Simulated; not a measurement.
# PbO2 (100): surface energy and levels, part 2 of 3

The task, for PbO2: compute energy, relaxation and work function or band edges of the (100) face.

DFT PBE, scalar-relativistic, plane waves, PAW. Earlier steps stand in the parts before.

### Step 5. The slab as cut, atoms at the bulk's places

The cell repeats along c, and a dipole correction in the vacuum removes the field between the copies.

The input, input.yaml:

```yaml
crystal:
  lattice:
    - [3.4422956802, 0.0, 0.0]
    - [0.0, 5.082619404, 0.0]
    - [0.0, 0.0, 24.1893927113]
  atoms:
    - { symbol: O, position: [0.5, 0.808003311, 0.3100532572] }
    - { symbol: O, position: [0.0, 0.308003311, 0.3344283011] }
    - { symbol: Pb, position: [0.5, 0.5, 0.3747702025] }
    - { symbol: O, position: [0.0, 0.691996689, 0.415112104] }
    - { symbol: O, position: [0.5, 0.191996689, 0.4394871478] }
    - { symbol: Pb, position: [0.0, 0.0, 0.4798290493] }
    - { symbol: O, position: [0.5, 0.808003311, 0.5201709507] }
    - { symbol: O, position: [0.0, 0.308003311, 0.5445459946] }
    - { symbol: Pb, position: [0.5, 0.5, 0.584887896] }
    - { symbol: O, position: [0.0, 0.691996689, 0.6252297975] }
    - { symbol: O, position: [0.5, 0.191996689, 0.6496048413] }
    - { symbol: Pb, position: [0.0, 0.0, 0.6899467428] }
basis:
  ecutwfc: 420
kpoints:
  mp_grid: { grid: [10, 7, 1] }
hamiltonian:
  xc: pbe
scf:
  occupations: { method: gaussian, width: 0.1 }
output:
  forces: true
  eigenvalues: true
  write_density: true
  write_potential: true
  elf: true
  volumetric_format: npy
efield:
  axis: 3
  dipole_correction: true
  ramp_width: 0.04
```

Launch:

```
> dft run input.yaml --threads 2 --pin off --max-ram 5632MiB --backend cpu --events-out ev --progress --plain --runs-dir out
```

Log:

```text
Warning: RAYON_NUM_THREADS=2 ignored (pool sized by the plan → 2); use --threads N
Engine: dft, aarch64-unknown-linux-gnu
Pseudopotentials: kind: paw
Pseudopotential: O, paw, valence charge 6, recommended cutoff 420 eV (normal), O.paw
Pseudopotential: Pb, paw, valence charge 14, recommended cutoff 420 eV (normal), Pb.paw
Functional definition: PBE
  parameter kappa = 0.804
  parameter beta = 0.06672455060314922
  exchange = pbe_x(kappa = kappa, mu = beta*pi^2/3)
  correlation = pbe_c(beta = beta)
Crystal: 12 atoms, lattice volume = 423.215 Å³
Basis set: ecut = 420 eV, 8275 PW (Γ), exchange–correlation on 48×72×324 points (8 copies of the dense FFT grid, shifted against one another)
Bands: 64, of which v1, the nominal top of the filled ones, is band 52 counted from 1 (51 counted from 0)
Symmetry: 2 space group operations
Space group: Pm (ITA 6), of the structure as read, at distance tolerance 7.5e-5 Å
k-points: 24 of 70 (time reversal used)
Non-local potential: O, projectors of the file, l = 0: 2, l = 1: 2, l = 2: 1
Non-local potential: Pb, projectors of the file, l = 0: 2, l = 1: 2, l = 2: 2, l = 3: 2
PAW form: soft (Blöchl's): semilocal exchange-correlation on the pseudo side does not see the compensation charge
PAW one-centre angular grid: O, 110 points (default); XC on 64 Gauss nodes
PAW one-centre angular grid: Pb, 590 points (default); XC on 64 Gauss nodes
Initial density: superposition of atomic densities (neutral atoms: chi_scale 0, normalization atom), corrected by the library's trained network
Initial wavefunctions: pseudopotential atomic-orbital guess
Functional: x = pbe(κ = 0.804, μ = 0.2195149727645171), c = pbe(β = 0.06672455060314922)
SCF iter   1: F=—  HF=-52150.496781 eV  |F-HF|=—  |Δ(HF+E_count)|=         —  Δρ=9.51e-3  dr2=7.02e-1  ethr=1.77e-3  p=0.453 e·Å  D=1.94e-1 V/Å  ΔV_dip=-4.69 eV  dr2_dipole=1.00e-1  V_vac-E_F(+/−)=4.45/9.14 eV  ⟨swp⟩=8.2  Hψ=7791  notcnv=0  defer=67
efield: sawtooth ramp at fractional position 0.9800 (placed from the atoms, in the widest stretch of the axis that holds none; the zero of the levels goes with the place), width 0.0400; the density the first Hamiltonian is built on has a dipole p = 0.453 e·Å; the dipole correction subtracts the counter field D = 1.94e-1 V/Å, which shifts the + side's vacuum level by -4.69 eV against the − side's; the planar-averaged density in the ramp window peaks in size at 3.0e-5 e/Å³
preconditioner: auto → LDOS  [metal: Δε(μ)=0.019 eV  Ē_g=14.413 eV  σ=0.100 eV  W_gap=0.11  n_scr=60 (ndim 8)  ℏωp=18.4 eV  f_vac=0.532  D(μ)=10.33/eV (n_scr^D=60)  β→1.0]
SCF iter   2: F=—  HF=-52150.486204 eV  |F-HF|=—  |Δ(HF+E_count)|=   1.06e-2  Δρ=1.26e-2  dr2=3.33e-1  ethr=6.75e-4  p=0.427 e·Å  D=1.83e-1 V/Å  ΔV_dip=-4.42 eV  dr2_dipole=3.64e-2  V_vac-E_F(+/−)=4.67/9.09 eV  ⟨swp⟩=2.1  Hψ=1904  notcnv=0  defer=136
SCF iter   3: F=—  HF=-52150.463762 eV  |F-HF|=—  |Δ(HF+E_count)|=   2.24e-2  Δρ=3.43e-3  dr2=6.63e-2  ethr=3.21e-4  p=0.434 e·Å  D=1.86e-1 V/Å  ΔV_dip=-4.49 eV  dr2_dipole=1.10e-3  V_vac-E_F(+/−)=4.61/9.10 eV  ⟨swp⟩=1.0  Hψ=1400  notcnv=0  defer=136
SCF iter   4: F=—  HF=-52150.464178 eV  |F-HF|=—  |Δ(HF+E_count)|=   4.16e-4  Δρ=2.16e-3  dr2=3.18e-2  ethr=6.38e-5  p=0.432 e·Å  D=1.85e-1 V/Å  ΔV_dip=-4.47 eV  dr2_dipole=6.36e-4  V_vac-E_F(+/−)=4.63/9.10 eV  ⟨swp⟩=2.0  Hψ=2010  notcnv=0  defer=136
SCF iter   5: F=—  HF=-52150.463794 eV  |F-HF|=—  |Δ(HF+E_count)|=   3.85e-4  Δρ=9.90e-4  dr2=6.84e-3  ethr=3.06e-5  p=0.430 e·Å  D=1.84e-1 V/Å  ΔV_dip=-4.45 eV  dr2_dipole=6.62e-4  V_vac-E_F(+/−)=4.65/9.10 eV  ⟨swp⟩=2.0  Hψ=1654  notcnv=0  defer=134
SCF iter   6: F=—  HF=-52150.464716 eV  |F-HF|=—  |Δ(HF+E_count)|=   9.23e-4  Δρ=7.12e-4  dr2=3.54e-3  ethr=6.57e-6  p=0.435 e·Å  D=1.86e-1 V/Å  ΔV_dip=-4.50 eV  dr2_dipole=1.40e-5  V_vac-E_F(+/−)=4.61/9.11 eV  ⟨swp⟩=1.4  Hψ=1559  notcnv=0  defer=130
SCF iter   7: F=—  HF=-52150.464969 eV  |F-HF|=—  |Δ(HF+E_count)|=   2.52e-4  Δρ=2.90e-4  dr2=5.90e-4  ethr=3.41e-6  p=0.435 e·Å  D=1.86e-1 V/Å  ΔV_dip=-4.50 eV  dr2_dipole=7.88e-5  V_vac-E_F(+/−)=4.62/9.11 eV  ⟨swp⟩=1.2  Hψ=1407  notcnv=0  defer=130
SCF iter   8: F=—  HF=-52150.465022 eV  |F-HF|=—  |Δ(HF+E_count)|=   5.32e-5  Δρ=1.15e-4  dr2=7.93e-5  ethr=5.68e-7  p=0.436 e·Å  D=1.87e-1 V/Å  ΔV_dip=-4.51 eV  dr2_dipole=6.91e-6  V_vac-E_F(+/−)=4.60/9.12 eV  ⟨swp⟩=2.0  Hψ=1630  notcnv=0  defer=129
SCF iter   9: F=—  HF=-52150.465027 eV  |F-HF|=—  |Δ(HF+E_count)|=   5.22e-6  Δρ=7.14e-5  dr2=2.91e-5  ethr=7.63e-8  p=0.436 e·Å  D=1.87e-1 V/Å  ΔV_dip=-4.51 eV  dr2_dipole=9.39e-7  V_vac-E_F(+/−)=4.61/9.12 eV  ⟨swp⟩=1.9  Hψ=1758  notcnv=0  defer=129
SCF iter  10: F=—  HF=-52150.465041 eV  |F-HF|=—  |Δ(HF+E_count)|=   1.37e-5  Δρ=2.71e-5  dr2=4.75e-6  ethr=2.80e-8  p=0.436 e·Å  D=1.87e-1 V/Å  ΔV_dip=-4.51 eV  dr2_dipole=1.31e-11  V_vac-E_F(+/−)=4.61/9.12 eV  ⟨swp⟩=1.0  Hψ=1402  notcnv=0  defer=129
SCF iter  11: F=—  HF=-52150.465044 eV  |F-HF|=—  |Δ(HF+E_count)|=   2.66e-6  Δρ=1.26e-5  dr2=7.35e-7  ethr=4.57e-9  p=0.436 e·Å  D=1.87e-1 V/Å  ΔV_dip=-4.51 eV  dr2_dipole=1.74e-8  V_vac-E_F(+/−)=4.61/9.12 eV  ⟨swp⟩=1.9  Hψ=1605  notcnv=0  defer=129
SCF iter  12: F=—  HF=-52150.465044 eV  |F-HF|=—  |Δ(HF+E_count)|=   6.59e-7  Δρ=7.25e-6  dr2=1.27e-7  ethr=7.07e-10  p=0.436 e·Å  D=1.87e-1 V/Å  ΔV_dip=-4.51 eV  dr2_dipole=5.03e-9  V_vac-E_F(+/−)=4.61/9.12 eV  ⟨swp⟩=2.1  Hψ=1798  notcnv=0  defer=129
SCF iter  13: F=-52150.465045 eV  HF=-52150.465044 eV  |F-HF|=1.30e-7  |Δ(HF+E_count)|=   1.86e-7  Δρ=3.31e-6  dr2=2.36e-8  ethr=9.62e-11  p=0.436 e·Å  D=1.87e-1 V/Å  ΔV_dip=-4.51 eV  dr2_dipole=3.26e-11  V_vac-E_F(+/−)=4.61/9.12 eV  ⟨swp⟩=22.6  Hψ=14767  notcnv=0
SCF 1 converged in 13 iterations: F = -52150.465045 eV  dr2 = 2.36e-8
WARN: The output density's exchange-correlation potential varies sharply where the density is thin. Do not read a vacuum level from v_tot or v_xc, or from such a field of the output density. On a cell that repeats whose density bears no net charge and no dipole along the vacuum's axis use v_es (v_loc + v_h of the components); under efield.dipole_correction with no amplitude use v_es + v_field, which holds any external_charges[].barrier, or the levels of the report's work_function block, which leave it out; under a non-zero efield.amplitude the vacuum is tilted and has no level; on a cell that repeats and bears such a dipole with no correction it is tilted too, and efield.dipole_correction with no amplitude gives each side of its ramp a level where efield: is served; in a cell that repeats whose density bears a net charge (total_charge, or a fill off its count) it is curved and has none; of a slab under crystal.periodic whose density bears no net charge use v_es, which has a level on each side, short of where the two are joined; of another it falls or rises all the way out and has none; of a slab beside external_charges read slab_vacuum_level instead, which it has where they leave it neutral. The grid or the basis barely resolves most such structure, and the values can differ between equally converged runs; as a rule a tighter scf.convergence.dr2_threshold does not remove it. Where the density itself ripples (under the LDA too) a higher basis.ecutwfc lessens it. The files hold the spikes' plane waves up to the density's cutoff. Files: v_tot_of_output_density and the like, and their columns of v_z.tsv (output.write_potential); v_xc_of_output_density and the like, and their columns of v_comp_z.tsv (output.write_potential_components). Measured: with its Gaussian average of σ = 0.25 Å subtracted twice, the exchange-correlation potential is over 0.1 eV at 183 of the grid points where the equally averaged density (valence and model cores) is under 1e-3 e/Å³, and 0.288 eV at the most among them, at an averaged density of 8.9e-4 e/Å³. The input density's (outcome.potential() and, of a run that writes arrays, v_tot and v_xc) is over 0.1 eV, so measured, at 483 points of its own thin density, 0.287 eV at the most. See output.write_potential in the manual, Limitations
SCF converged after 13 iterations
Free energy (F): -52150.465045 eV
Harris-Foulkes:  -52150.465044 eV  (|F-HF|=1.30e-7)
Internal energy: -52150.395413 eV  (E = F + TS)
E sigma→0 (E₀):  -52150.430229 eV
Entropy (-TS):   -0.069632 eV (-5.803 meV/atom)
Fermi energy:    -0.938284 eV
Dipole field:    D = 0.186527 V/Å  (p = 0.436255 e·Å, saw-weighted, corrected)
Work function:   Φ+ = 4.6061 eV   Φ− = 9.1181 eV
Levels:          The Fermi level and band energies are counted from a zero that moves with the ramp; work functions are not
--- Per-component energies (eV) ---
  E_band       = -1076.716246
  E_kinetic    = 2541.316241
  E_local      = -82890.373467  (includes V_loc(G=0)·N_el)
  E_nonlocal   = 1802.963233
  E_hartree    = 40202.414850
  E_xc         = -1451.295266
  E_vxc        = -1256.125103  (∫ρ·V_xc dr)
  E_paw        = -42918.734954  (= ΣΔE_a)
  E_vpaw       = -1675.615699  (= ΣTr[D̂ρ^β])
  E_aug_tail   = 0.018757  (compensation charges beyond the density's cutoff)
  E_efield     = 0.040687  (sawtooth field / dipole correction)
  E_vefield    = -3.726143  (∫n·V_field dr)
  E_ewald      = 30563.254506
  E_smearing   = -0.069632  (= −TS)
  E_closure    = 0.000000  (closes the sum)
  Σ components = -52150.465045   (vs F -52150.465045, Δ=0.00e0)
--- Forces (eV/Å), atoms counted from 1 ---
  atom   1  O      0.00000000    -0.19270807     0.37229372
  atom   2  O     -0.00000000     0.04458248     0.03810692
  atom   3  Pb    -0.00000000     0.00598403    -0.90944362
  atom   4  O      0.00000000     0.27017460     0.48019072
  atom   5  O      0.00000000    -0.01666775     0.09028376
  atom   6  Pb    -0.00000000    -0.07021328    -0.16475427
  atom   7  O      0.00000000    -0.08060825     0.17602768
  atom   8  O      0.00000000    -0.04086042     0.05478221
  atom   9  Pb    -0.00000000    -0.08339465    -0.49680291
  atom  10  O      0.00000000    -0.08907019     0.27307996
  atom  11  O      0.00000000     0.19971636     0.24899787
  atom  12  Pb    -0.00000000     0.05305187    -0.16273527
  max |Σ_I F_I| component: 2.68e-5 eV/Å
--- Band table (eV; the first three rows and the last of 24) ---
  k-point 0: bands = ["-18.8696", "-18.7793", "-18.4719", "-18.4257", "-17.8030", "-17.6518", "-17.0957", "-16.8465", "-16.4337", "-16.3814", "-16.3550", "-16.3259", "-16.2790", "-16.2373", "-16.2115", "-16.1815", "-16.1517", "-16.0729", "-16.0594", "-15.9984", "-15.9441", "-15.8613", "-15.7403", "-15.6621", "-15.5876", "-15.3444", "-14.5938", "-14.0485", "-8.7908", "-7.8722", "-6.4383", "-4.6746", "-3.9283", "-3.9017", "-3.5440", "-3.4209", "-3.3011", "-2.9255", "-2.8097", "-2.6520", "-2.4859", "-2.1084", "-1.8951", "-1.6834", "-1.5509", "-1.5344", "-1.4232", "-1.3407", "-1.2754", "-1.2575", "-0.9617", "-0.8369", "-0.7244", "-0.3523", "1.1241", "2.3375", "2.8040", "3.3118", "4.2659", "4.9907", "5.1519", "5.6515", "6.1337", "6.5263"]
  k-point 1: bands = ["-18.8660", "-18.7737", "-18.4676", "-18.4297", "-17.7947", "-17.6765", "-17.0963", "-16.8219", "-16.4330", "-16.3818", "-16.3553", "-16.3246", "-16.2781", "-16.2371", "-16.2119", "-16.1613", "-16.1505", "-16.0592", "-16.0356", "-15.9980", "-15.9445", "-15.8609", "-15.7414", "-15.6616", "-15.5876", "-15.3577", "-14.6576", "-14.1134", "-8.6657", "-7.7577", "-6.4166", "-5.0969", "-3.8759", "-3.7530", "-3.5755", "-3.4019", "-3.2694", "-2.9171", "-2.8388", "-2.6328", "-2.5314", "-2.1608", "-1.8935", "-1.6879", "-1.5764", "-1.5561", "-1.4278", "-1.3480", "-1.2784", "-1.2541", "-1.0312", "-0.8494", "-0.7771", "-0.1419", "1.2172", "2.3243", "2.6046", "3.3204", "4.3533", "5.0737", "5.2243", "5.7147", "6.1578", "6.9086"]
  k-point 2: bands = ["-18.8575", "-18.7637", "-18.4566", "-18.4381", "-17.8084", "-17.6786", "-17.0974", "-16.8072", "-16.4300", "-16.3826", "-16.3561", "-16.3240", "-16.2744", "-16.2366", "-16.2127", "-16.1501", "-16.1394", "-16.0586", "-15.9971", "-15.9455", "-15.8944", "-15.8601", "-15.7444", "-15.6605", "-15.5877", "-15.3570", "-14.8177", "-14.2840", "-8.3084", "-7.4590", "-6.4527", "-5.8074", "-3.7961", "-3.7314", "-3.5028", "-3.3589", "-3.1817", "-2.9681", "-2.9301", "-2.6370", "-2.5536", "-2.2240", "-1.9035", "-1.7225", "-1.6970", "-1.5663", "-1.4673", "-1.3371", "-1.2679", "-1.2465", "-1.1773", "-0.8895", "-0.8777", "0.3669", "1.3792", "2.1533", "2.3887", "3.3453", "4.6060", "5.2433", "5.3915", "5.8361", "6.1553", "6.7445"]
  k-point 23: bands = ["-18.7698", "-18.6983", "-18.4955", "-18.3679", "-17.9670", "-17.8712", "-17.3376", "-16.8639", "-16.3788", "-16.2824", "-16.2644", "-16.2240", "-16.1960", "-16.1695", "-16.1255", "-16.0702", "-16.0346", "-15.9717", "-15.9289", "-15.7594", "-15.7125", "-15.6345", "-15.5738", "-15.2401", "-15.0553", "-14.3815", "-14.1928", "-13.9184", "-8.4723", "-8.3286", "-7.8185", "-7.7728", "-4.9847", "-4.8327", "-4.4650", "-4.2997", "-4.0671", "-3.4951", "-3.3771", "-2.8092", "-2.1442", "-2.1098", "-1.8855", "-1.7783", "-1.6691", "-1.6256", "-1.5217", "-1.4147", "-1.2743", "-1.1474", "-1.0992", "-0.9877", "-0.8796", "1.2866", "2.2038", "2.6302", "3.3177", "3.9491", "5.4305", "6.1975", "6.6829", "6.8422", "7.4019", "7.8160"]
```

Wall time 58 s (2 threads of Arm Neoverse V1, shared host); peak memory 0.88 GiB.

From the log: work function 4.61 eV (top face), 9.12 eV (bottom face); dipole along +c 0.436 e·Å per cell.

Plane-averaged electrostatic potential energy of an electron across the slab, counted from the Fermi level:

(z (Å), V (eV)): (1.79, 9.12), (2.09, 9.12), (2.69, 9.12), (2.99, 9.12), (3.58, 9.12), (3.88, 9.12), (4.18, 9.12), (4.78, 9.12), (5.08, 9.12), (5.67, 9.10), (5.97, 9.07), (6.27, 8.99), (6.87, 7.79), (7.17, 5.28), (7.76, 0.62), (8.06, -0.28), (8.66, -2.73), (8.96, -2.76), (9.26, -2.83), (9.85, -2.17), (10.15, -1.51), (10.75, -1.92), (11.05, -3.30), (11.35, -3.12), (11.95, -3.20), (12.24, -3.10), (12.84, -1.69), (13.14, -1.60), (13.44, -2.82), (14.04, -3.29), (14.33, -3.27), (14.93, -2.53), (15.23, -1.81), (15.53, -1.94), (16.13, -3.93), (16.42, -4.00), (17.02, -3.78), (17.32, -1.73), (17.92, 3.34), (18.22, 4.02), (18.52, 4.34), (19.11, 4.55), (19.41, 4.58), (20.01, 4.60), (20.31, 4.60), (20.61, 4.61), (21.20, 4.61), (21.50, 4.61), (22.10, 4.61), (22.40, 4.61)

Density in a lattice plane of the grid's cell (edges 5.08 and 24.19 Å, at 0.000 of the third edge), which holds O and Pb.

Ten even steps from ' ' (0.00 e/Å³) to '@' (8.19 e/Å³):
```
            
            
            
            
            
@@..      ..
        ::  
        ::  
  ..##      
++          
::          
        ++  
    ++      
            
            
            
            
            
            
            
```
Columns run along the first of these edges and rows up along the second, over one cell in 6 and 20 even steps from the bottom left corner. Atoms in the plane (fractional): O at (0.31, 0.33), O at (0.69, 0.42), Pb at (0.00, 0.48), O at (0.31, 0.54), O at (0.69, 0.63), Pb at (0.00, 0.69).

ELF in the same plane.

Ten even steps from '0' (0.00) to '9' (0.84):
```
000000
000000
000000
640005
782048
051015
310694
001298
095600
135103
330383
000389
098300
069300
000000
000000
000000
000000
000000
000000
```
Columns run along the first of these edges and rows up along the second, over one cell in 6 and 20 even steps from the bottom left corner. Atoms in the plane (fractional): O at (0.31, 0.33), O at (0.69, 0.42), Pb at (0.00, 0.48), O at (0.31, 0.54), O at (0.69, 0.63), Pb at (0.00, 0.69).

Both are smooth fields of the valence electrons: close to the nuclei they are not physical.

Maxima of ELF outside the ion cores: 0.88 beside O, off the lines to its neighbours, 0.5 Å from O; 0.83 in the shell around O, 0.6 Å from O; 0.76 outside the outer layer, 1.9 Å from Pb.

### Step 6. Variant: dispersion d4, lower_state_search light, accuracy low, ecutwfc left out

Changes to input.yaml since step 5:

```diff
@@ -18,4 +18,2 @@
     - { symbol: Pb, position: [0.0, 0.0, 0.6899467428] }
-basis:
-  ecutwfc: 420
 kpoints:
@@ -24,4 +22,6 @@
   xc: pbe
+  dispersion: d4
 scf:
   occupations: { method: gaussian, width: 0.1 }
+  lower_state_search: light
 output:
@@ -29,6 +29,2 @@
   eigenvalues: true
-  write_density: true
-  write_potential: true
-  elf: true
-  volumetric_format: npy
 efield:
@@ -37 +33,2 @@
   ramp_width: 0.04
+accuracy: low
```

Launch:

```
> dft run input.yaml --threads 2 --pin off --max-ram 5632MiB --backend cpu --events-out ev --progress --plain --runs-dir out
```

Log, shortened:

```text
Warning: RAYON_NUM_THREADS=2 ignored (pool sized by the plan → 2); use --threads N
[...]
Pseudopotentials: kind: paw
Pseudopotential: O, paw, valence charge 6, recommended cutoff 420 eV (normal), O.paw
Pseudopotential: Pb, paw, valence charge 14, recommended cutoff 420 eV (normal), Pb.paw
Functional definition: PBE
[...]
Crystal: 12 atoms, lattice volume = 423.215 Å³
[...]
  atom   1  O      0.00000000    -0.18713522     0.42437708
  atom   2  O      0.00000000     0.03353414     0.08041840
  atom   3  Pb    -0.00000000     0.00781938    -0.80711602
  atom   4  O      0.00000000     0.27166040     0.50869859
  atom   5  O      0.00000000    -0.00970727     0.10337072
  atom   6  Pb    -0.00000000    -0.07050660    -0.13107652
  atom   7  O      0.00000000    -0.08502042     0.18016906
  atom   8  O      0.00000000    -0.04536337     0.04739500
[...]
--- Band table (eV; the first three rows and the last of 24) ---
[...]
```

Wall time 40 s (2 threads of Arm Neoverse V1, shared host); peak memory 0.85 GiB.

| run | ending | energy change | gap (eV) | force (eV/Å) | cycles | time |
| --- | --- | --- | --- | --- | --- | --- |
| step 5 | converged | 0 | 0.00 | 0.91 | 13 | 58 s |
| variant | converged | -195.7 meV/atom (offset of the dispersion model) | 0.00 | 0.81 | 13 | 40 s |


[end of part 2 of 3]
